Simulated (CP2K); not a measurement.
# BHSBrF (SMILES FB(S)Br): IPEA1-xTB

Aim: the energy difference between two shapes of BHSBrF at IPEA1-xTB, from 2 runs. 

The calculation is run with CP2K 2026.2.

## (1) The system as given

BHSBrF has 5 atoms, charge 0, and is taken as a singlet. SMILES: `FB(S)Br`. The shape is that of a GFN2-xTB optimisation. This is one conformer, not always the lowest.

Bond lengths: F1–B2 1.320 Å, B2–S3 1.791 Å, B2–Br4 1.875 Å, S3–H5 1.329 Å. Angles: F1–B2–S3 119.7°, F1–B2–Br4 117.9°, S3–B2–Br4 122.3°, B2–S3–H5 96.7°.

## (2) The energy at IPEA1-xTB

Input file qs.inp:

```
&GLOBAL
   PROJECT_NAME qs
   RUN_TYPE ENERGY
   PRINT_LEVEL MEDIUM
&END GLOBAL
&FORCE_EVAL
   METHOD QS
   &DFT
      &QS
         METHOD XTB
         EPS_DEFAULT 1.0E-10
         &XTB
            GFN_TYPE TBLITE
            &TBLITE
               METHOD IPEA1
            &END TBLITE
            CHECK_ATOMIC_CHARGES F
         &END XTB
      &END QS
      &POISSON
         PERIODIC NONE
         POISSON_SOLVER ANALYTIC
      &END POISSON
      &SCF
         SCF_GUESS ATOMIC
         EPS_SCF 1.0E-07
         MAX_SCF 150
         ADDED_MOS 4
         &DIAGONALIZATION
            ALGORITHM STANDARD
         &END DIAGONALIZATION
         &MIXING
            METHOD DIRECT_P_MIXING
            ALPHA 0.4
         &END MIXING
      &END SCF
      &PRINT
         &MOMENTS
            PERIODIC F
            REFERENCE COM
            MAX_MOMENT 1
         &END MOMENTS
         &MO ON
            ENERGIES T
            OCCUPATION_NUMBERS T
            NDIGITS 6
            &EACH
               QS_SCF 0
            &END EACH
            ADD_LAST NUMERIC
         &END MO
         &HIRSHFELD OFF
         &END HIRSHFELD
      &END PRINT
   &END DFT
   &SUBSYS
      &CELL
         ABC 13.6 11.9 12
         PERIODIC NONE
      &END CELL
      &COORD
         F      6.292555     5.024105     7.023910
         B      6.441415     5.977145     6.122420
         S      7.987305     6.875895     6.026810
         Br     5.001135     6.333995     4.976090
         H      8.598865     6.236335     7.018780
      &END COORD
   &END SUBSYS
&END FORCE_EVAL
```

Launch:

```sh
$ OMP_NUM_THREADS=1 cp2k.psmp -i qs.inp > qs.out 2>&1
```

Standard output, cut to the lines that bear on the results:

```text
CP2K| version string:                                       CP2K version 2026.2
[...]
 GLOBAL| Method name                                                        CP2K
[...]
 GLOBAL| Run type                                                         ENERGY
[...]
                             - Atoms:                                          5
[...]
                             - Spherical basis functions:                     30
[...]
 Number of electrons:                                                         24
[...]
  *** SCF run converged in    15 steps ***
[...]
  Fermi energy:                                                -0.28670774522604
[...]
 TB_DIPOLE| Moment [Debye]          0.82459298       0.18207995       0.25937758
 TB_DIPOLE| Derivative [a.u.]       0.00000000       0.00000000       0.00000000
[...]
 ENERGY| Total FORCE_EVAL ( QS ) energy [hartree]            -15.300235158079058
[...]
```

Wall time 0.96 s (1 thread of Intel Xeon 6975P-C (Granite Rapids), shared host); peak memory 0.19 GiB.

## (3) The distorted shape at the same level

Input file run.inp:

```
&GLOBAL
   PROJECT run
   RUN_TYPE ENERGY
   PRINT_LEVEL MEDIUM
&END
&FORCE_EVAL
   METHOD Quickstep
   &DFT
      # Quickstep
      &QS
         METHOD XTB
         EPS_DEFAULT 1.0E-10
         &XTB
            GFN_TYPE TBLITE
            &TBLITE
               METHOD IPEA1
            &END
            CHECK_ATOMIC_CHARGES F
         &END
      &END
      # isolated system
      &POISSON
         PERIODIC NONE
         POISSON_SOLVER ANALYTIC
      &END
      # self-consistent field
      &SCF
         SCF_GUESS ATOMIC
         EPS_SCF 1.0E-07
         MAX_SCF 150
         ADDED_MOS 4
         &DIAGONALIZATION
            ALGORITHM STANDARD
         &END
         &MIXING
            METHOD DIRECT_P_MIXING
            ALPHA 0.4
         &END
      &END
      &PRINT
         &MOMENTS
            PERIODIC F
            REFERENCE COM
            MAX_MOMENT 1
         &END
         &MO ON
            ENERGIES T
            OCCUPATION_NUMBERS T
            NDIGITS 6
            &EACH
               QS_SCF 0
            &END
            ADD_LAST NUMERIC
         &END
         &HIRSHFELD OFF
         &END
      &END
   &END
   &SUBSYS
      # vacuum box
      &CELL
         ABC 13.6 11.7 12
         PERIODIC NONE
      &END
      &COORD
         F      6.220817     4.975890     6.932253
         B      6.466017     5.929642     6.142027
         S      7.902395     6.724110     6.087624
         Br     4.988019     6.273731     4.989588
         H      8.611981     6.148746     7.010412
      &END
   &END
&END
```

Launch:

```sh
$ OMP_NUM_THREADS=1 cp2k.psmp -i run.inp -o run.out
```

Standard output, cut to the lines that bear on the results:

```text
CP2K| version string:                                       CP2K version 2026.2
[...]
 GLOBAL| Method name                                                        CP2K
[...]
 GLOBAL| Run type                                                         ENERGY
[...]
                             - Atoms:                                          5
[...]
                             - Spherical basis functions:                     30
[...]
 Number of electrons:                                                         24
[...]
  *** SCF run converged in    15 steps ***
[...]
  Fermi energy:                                                -0.26315868790731
[...]
 TB_DIPOLE| Moment [Debye]          1.49603697       0.21238039       0.57683620
 TB_DIPOLE| Derivative [a.u.]       0.00000000       0.00000000       0.00000000
[...]
 ENERGY| Total FORCE_EVAL ( QS ) energy [hartree]            -15.282286900762907
[...]
```

It took 0.86 s on 1 thread of Intel Xeon 6975P-C (Granite Rapids), shared host; peak memory 0.19 GiB.

## (4) Results

Level: IPEA1-xTB.

```
                                                  quantity         value
                                 first shape: total energy  -15.30024 Eh
    first shape: dipole moment (from atomic charges alone)        0.88 D
                                  first shape: HOMO energy     -12.35 eV
                                  first shape: LUMO energy      -6.91 eV
                                first shape: HOMO–LUMO gap       5.45 eV
                             distorted shape: total energy  -15.28229 Eh
distorted shape: dipole moment (from atomic charges alone)        1.62 D
                              distorted shape: HOMO energy     -12.36 eV
                              distorted shape: LUMO energy      -6.26 eV
                            distorted shape: HOMO–LUMO gap       6.09 eV
                    energy change with the atoms displaced      0.488 eV
```

**Reading.** With the atoms displaced the energy rises by 0.49 eV (47.1 kJ/mol). The first shape isn't relaxed at this level, so the change isn't measured from a minimum. The dipole (first shape) comes from point charges on the atoms alone, without atomic dipoles, so it is partial. The dipole (distorted shape) comes from point charges on the atoms alone, without atomic dipoles, so it is partial.
